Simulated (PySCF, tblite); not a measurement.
**C2H8BrClSi2: geometry, infrared bands and NMR shifts**

Aim: predict the infrared bands and NMR shifts of C2H8BrClSi2 (`[SiH3][SiH2][C@@H](Br)CCl`).

The runs use tblite 0.8.0 and PySCF 2.14.0, with density-fitted response routines of our own; the level of theory stands in each step. All values are computed, except where a source is named. Atoms are numbered from 0 throughout.

## (1) The molecule as given

14 atoms, charge 0, multiplicity 1; geometry from: force field or distance geometry start.

Bonds of the start (Å): Si0–Si1 2.31, Si1–C2 1.84, C2–Br3 2.00, C2–C4 1.54, C4–Cl5 1.78, Si0–H6 1.48, Si0–H7 1.49, Si0–H8 1.49, Si1–H9 1.48, Si1–H10 1.50, C2–H11 1.09, C4–H12 1.10, C4–H13 1.09.

## (2) Geometry optimisation with GFN2-xTB

Job settings and geometry (Å):

```
{"job": {"kind": "relax", "xc": "GFN2-xTB", "basis": "xTB"}, "charge": 0, "multiplicity": 1}
Si     2.262400     0.233000     0.425100
Si     0.485600    -0.957900    -0.459200
C     -0.976400     0.134300    -0.694500
Br    -2.133400    -0.778100    -2.048200
C     -1.880600     0.425100     0.513800
Cl    -1.158700     1.634100     1.596500
H      3.496400    -0.579400     0.403100
H      2.487500     1.466100    -0.381100
H      1.987200     0.626300     1.833800
H      0.939800    -1.538500    -1.743500
H      0.134200    -2.106400     0.438500
H     -0.713700     1.063500    -1.207500
H     -2.846500     0.850300     0.206500
H     -2.084500    -0.472700     1.094600
```

Started as:

```bash
OMP_NUM_THREADS=1 python probes_run.py task.json out
```

The driver reads the jobs from task.json and runs them one after another.

The program printed:

```text
step      E/eV     max force
  0    -555.94021    2.502
  1    -556.05064    0.905
  2    -556.07993    0.325
  3    -556.09359    0.336
  4    -556.10258    0.267
  5    -556.11192    0.293
  6    -556.12094    0.260
  7    -556.13004    0.376
  8    -556.13818    0.364
  9    -556.14432    0.219
 10    -556.14789    0.132
 11    -556.15043    0.123
 12    -556.15271    0.143
 13    -556.15479    0.113
 14    -556.15674    0.126
 15    -556.15868    0.115
 16    -556.16067    0.163
 17    -556.16257    0.156
 18    -556.16429    0.096
 19    -556.16592    0.098
 20    -556.16749    0.110
 21    -556.16903    0.141
 22    -556.17052    0.110
 23    -556.17206    0.113
 24    -556.17370    0.102
 25    -556.17525    0.124
 26    -556.17632    0.102
 27    -556.17688    0.054
 28    -556.17717    0.041
 29    -556.17741    0.050
 30    -556.17773    0.066
 31    -556.17818    0.085
 32    -556.17886    0.110
 33    -556.17974    0.111
 34    -556.18056    0.069
 35    -556.18113    0.073
 36    -556.18154    0.052
 37    -556.18194    0.067
 38    -556.18229    0.049
 39    -556.18254    0.038
 40    -556.18273    0.036
 41    -556.18295    0.045
 42    -556.18323    0.054
 43    -556.18349    0.047
 44    -556.18366    0.032
 45    -556.18379    0.031
 46    -556.18398    0.047
 47    -556.18428    0.073
 48    -556.18464    0.078
 49    -556.18495    0.049
 50    -556.18518    0.045
 51    -556.18543    0.042
 52    -556.18580    0.080
 53    -556.18624    0.093
 54    -556.18660    0.068
 55    -556.18688    0.045
 56    -556.18717    0.058
 57    -556.18759    0.081
 58    -556.18815    0.100
 59    -556.18869    0.074
 60    -556.18918    0.061
 61    -556.18972    0.085
 62    -556.19053    0.109
 63    -556.19139    0.135
 64    -556.19197    0.115
 65    -556.19265    0.057
 66    -556.19303    0.054
 67    -556.19340    0.069
 68    -556.19416    0.110
 69    -556.19502    0.102
 70    -556.19574    0.051
 71    -556.19615    0.051
 72    -556.19640    0.060
 73    -556.19668    0.060
 74    -556.19704    0.028
 75    -556.19734    0.034
 76    -556.19755    0.042
 77    -556.19782    0.040
 78    -556.19806    0.037
 79    -556.19830    0.035
 80    -556.19848    0.028
 81    -556.19859    0.025
 82    -556.19867    0.023
 83    -556.19877    0.028
 84    -556.19889    0.029
 85    -556.19899    0.024
 86    -556.19903    0.009
```

Hardware: 1 thread of Arm Neoverse V2, shared host.

Relaxation path: (not every step is listed)

```tsv
step	energy from step 0 (eV)	largest force (eV/Å)
0	0.0000	2.5022
1	-0.1104	0.9048
2	-0.1397	0.3250
3	-0.1534	0.3355
4	-0.1624	0.2666
5	-0.1717	0.2927
6	-0.1807	0.2598
7	-0.1898	0.3759
8	-0.1980	0.3640
15	-0.2185	0.1145
22	-0.2303	0.1105
29	-0.2372	0.0497
36	-0.2413	0.0523
43	-0.2433	0.0469
50	-0.2450	0.0455
57	-0.2474	0.0811
64	-0.2518	0.1147
71	-0.2559	0.0511
78	-0.2579	0.0365
81	-0.2584	0.0247
82	-0.2585	0.0227
83	-0.2586	0.0283
84	-0.2587	0.0286
85	-0.2588	0.0244
86	-0.2588	0.0094
```

Distances of close pairs at the start and the end, largest changes first:

```tsv
bond	before (Å)	after (Å)	change (Å)
Si1–C2	1.840	1.931	+0.091
C2–Br3	2.001	1.967	-0.034
C2–C4	1.537	1.507	-0.030
Si1–H10	1.499	1.470	-0.030
Si0–H8	1.488	1.462	-0.026
Si0–H7	1.490	1.465	-0.025
Si1–H9	1.481	1.468	-0.012
Si0–H6	1.478	1.465	-0.012
```

The next job starts from the end point, and lists it.

## (3) Infrared spectrum with GFN2-xTB

Job settings and geometry (Å):

```
{"job": {"kind": "ir", "xc": "GFN2-xTB", "basis": "xTB"}, "charge": 0, "multiplicity": 1}
Si     2.227595     0.299858     0.519923
Si     0.533586    -0.995615    -0.375029
C     -1.024473     0.064017    -0.797781
Br    -2.232125    -0.994037    -1.933887
C     -1.828978     0.484574     0.405294
Cl    -0.794160     1.441925     1.498298
H      3.513055    -0.253538     0.086081
H      2.173952     1.692049     0.067083
H      2.223930     0.292872     1.981898
H      0.856012    -1.634469    -1.657180
H     -0.018717    -2.060439     0.474532
H     -0.769250     0.934943    -1.402910
H     -2.685099     1.110075     0.142146
H     -2.176006    -0.382687     0.969368
```

The program printed:

```text
mode    cm-1     km/mol
  1      28.2      0.09
  2      82.2      2.71
  3      96.3      5.23
  4     134.0      0.85
  5     138.5      0.70
  6     160.5      9.01
  7     230.0      1.94
  8     286.7      7.91
  9     376.6     41.11
 10     446.9     55.50
 11     476.2      6.36
 12     482.6      9.78
 13     576.8     11.39
 14     622.5     28.00
 15     672.1      7.13
 16     704.1    744.35
 17     744.5     29.60
 18     778.5    328.08
 19     800.3     84.55
 20     809.5     93.48
 21     818.2    183.62
 22     917.9      4.16
 23    1082.9      1.90
 24    1109.6      6.49
 25    1164.4     20.60
 26    1243.1      8.84
 27    1273.5      0.80
 28    1455.1      3.78
 29    2205.1    157.42
 30    2225.7     78.91
 31    2240.6    498.50
 32    2242.4    225.38
 33    2267.0    307.08
 34    2954.7     10.59
 35    2962.0      5.15
 36    2976.2     10.02
```

Which atoms move in the most intense modes:

```tsv
cm⁻¹	km/mol	atoms
704	744.4	H9 45 %, H10 23 %
778	328.1	H10 22 %, H9 21 %, H7 18 %, H8 17 %
810	93.5	H6 39 %, H7 34 %
818	183.6	H6 34 %, H8 33 %, H10 15 %, H9 14 %
2205	157.4	H10 81 %, H9 11 %
2241	498.5	H6 52 %, H7 33 %
2242	225.4	H7 52 %, H6 41 %
2267	307.1	H8 94 %
```

## (4) Shielding tensors: PBE0/pcSseg-1

Settings changed since step 3:

```diff
@@ -1,2 +1,2 @@
-{"job": {"kind": "ir", "xc": "GFN2-xTB", "basis": "xTB"}, "charge": 0, "multiplicity": 1}
+{"job": {"kind": "nmr", "xc": "PBE0", "basis": "pcSseg-1"}, "charge": 0, "multiplicity": 1}
 Si     2.227595     0.299858     0.519923
```

Level: GIAO PBE0/pcSseg-1 NMR shielding, non-relativistic, gas phase.

The program printed:

```text
coarse grid: 56608 points
cycle   1  E = -3693.2175029858  dE = -9.337e-01  |g| = 7.059e-01  |ddm| = 3.422e+00
cycle   2  E = -3693.2249603226  dE = -7.457e-03  |g| = 3.753e-01  |ddm| = 5.523e-01
cycle   3  E = -3693.2357152518  dE = -1.075e-02  |g| = 1.289e-01  |ddm| = 3.836e-01
cycle   4  E = -3693.2390511808  dE = -3.336e-03  |g| = 4.564e-02  |ddm| = 1.565e-01
cycle   5  E = -3693.2395069032  dE = -4.557e-04  |g| = 7.328e-03  |ddm| = 4.269e-02
cycle   6  E = -3693.2395195594  dE = -1.266e-05  |g| = 2.031e-03  |ddm| = 1.045e-02
cycle   7  E = -3693.2395206558  dE = -1.096e-06  |g| = 4.884e-04  |ddm| = 2.483e-03
final grid: 114064 points
cycle   8  E = -3693.2394687520  dE = -3.962e-08  |g| = 5.613e-04  |ddm| = 2.077e-03
cycle   9  E = -3693.2394687313  dE =  2.074e-08  |g| = 6.543e-04  |ddm| = 1.242e-03
cycle  10  E = -3693.2394688209  dE = -8.959e-08  |g| = 5.438e-05  |ddm| = 5.993e-04
cycle  11  E = -3693.2394688216  dE = -7.221e-10  |g| = 8.586e-06  |ddm| = 6.688e-05
converged SCF energy = -3693.2394688216

GIAO shielding tensors (ppm)
atom      isotropic    diamagn.    paramagn.     s11        s22        s33       span
  0 Si     463.493     878.990    -415.497    454.708    457.072    478.700     23.992
  1 Si     400.002     878.897    -478.895    356.664    381.568    461.773    105.109
  2 C      141.621     248.928    -107.307    109.813    136.042    179.008     69.195
  3 Br    2133.397    3121.737    -988.340   1588.193   1848.322   2963.674   1375.481
  4 C      132.137     246.702    -114.564     99.069    131.728    165.616     66.547
  5 Cl     802.997    1147.945    -344.947    626.571    771.419   1011.001    384.430
  6 H       28.263      28.219       0.045     24.235     25.488     35.067     10.832
  7 H       28.058      28.855      -0.797     24.239     27.546     32.388      8.149
  8 H       28.063      28.653      -0.590     24.219     27.024     32.946      8.728
  9 H       27.516      28.761      -1.246     22.513     27.629     32.404      9.891
 10 H       27.733      28.653      -0.921     24.561     26.664     31.973      7.412
 11 H       28.259      30.330      -2.070     22.517     28.611     33.650     11.133
 12 H       27.593      28.826      -1.233     20.222     29.573     32.983     12.761
 13 H       28.062      29.407      -1.345     22.432     29.582     32.171      9.740
```

Wall time 28 s (1 thread of Arm Neoverse V2, shared host); peak memory 1 GiB.

The references, computed at this level on geometries of the same kind, shield at (ppm): 1H TMS 31.72, 13C TMS 186.9, 29Si TMS 349.2, 35Cl HCl 950, 79Br HBr 2622. Their shielding less the atom's gives the shift. The references are single molecules in the gas phase. Atoms listed in one row are averaged.

```tsv
atoms	environment	σ (ppm)	δ (ppm)	δ scaled to CDCl3
C4	sp3 CH2 bonded to Cl	132.1	54.8	51.6
C2	sp3 CH bonded to Br and Si	141.6	45.3	27.5
H9	hydrogen on a silicon bonded to C, Si	27.52	4.20	–
H12	hydrogen on an sp3 CH2 bonded to Cl	27.59	4.12	3.99
H10	hydrogen on a silicon bonded to C, Si	27.73	3.98	–
H13	hydrogen on an sp3 CH2 bonded to Cl	28.06	3.66	3.55
H6, H7, H8	hydrogen on a silicon bonded to Si	28.13	3.59	–
H11	hydrogen on an sp3 CH bonded to Br and Si	28.26	3.46	3.37
Si1	silicon bonded to C, Si, 2 H	400.0	-50.8	–
Si0	silicon bonded to Si, 3 H	463.5	-114.3	–
Br3	bromine bonded to C	2133	489	–
Cl5	chlorine bonded to C	803	147	–
```

The scaled column applies a straight-line fit of computed shieldings to shifts measured in CDCl3, with any fitted terms for Cl, Br or S neighbours (root-mean-square error 0.16 ppm for H, 1.9 ppm for C).

Charges from the same density, by scheme (e):

```tsv
atoms	Mulliken	IAO	Hirshfeld	ESP fit
Si0	0.18	0.29	0.20	0.29
Si1	0.38	0.44	0.22	0.26
C2	-0.50	-0.39	-0.10	-0.48
Br3	-0.12	-0.06	-0.02	-0.05
C4	-0.13	-0.23	-0.04	-0.35
Cl5	-0.14	-0.09	-0.01	-0.08
```

Mayer bond orders: Si0–Si1 0.89, Si1–C2 0.78, C2–Br3 1.00, C2–C4 0.98, C4–Cl5 0.96.

## (5) What came out

```
                                                              quantity                                   value
                             strongest single infrared mode (GFN2-xTB)                    704 cm⁻¹, 744 km/mol
                                          zero-point energy (GFN2-xTB)                           54.0 kcal/mol
                                13C shifts against TMS (PBE0/pcSseg-1)                          54.8, 45.3 ppm
1H shifts against TMS (PBE0/pcSseg-1, means over atoms taken as alike)  4.20, 4.12, 3.98, 3.66, 3.59, 3.46 ppm
                               29Si shifts against TMS (PBE0/pcSseg-1)                       -50.8, -114.3 ppm
                               79Br shifts against HBr (PBE0/pcSseg-1)                                 489 ppm
                               35Cl shifts against HCl (PBE0/pcSseg-1)                                 147 ppm
```

**Reading.** Relaxing lowered the energy by 0.259 eV in 86 steps; the close pair that moved most is Si1–C2, from 1.840 to 1.931 Å. All 36 modes are real, so the xTB geometry is a minimum. GFN2-xTB is a fitted tight-binding method: band positions and strengths are rough. Its intensities can rank the bands wrongly. C2 stands next to heavy halogen, whose spin-orbit shielding this run leaves out, so the computed shift lies too far downfield, most of all for carbon beside Br or I. C4 (sp3 CH2 bonded to Cl) lies farthest downfield among carbon, at 54.8 ppm; deshielded by the electronegative neighbour. At PBE0/pcSseg-1: The largest span, 1375 ppm, is at Br3, where the paramagnetic term is -988 ppm. Spin-orbit coupling is left out, which matters for shieldings and couplings at and beside the heavy atoms.
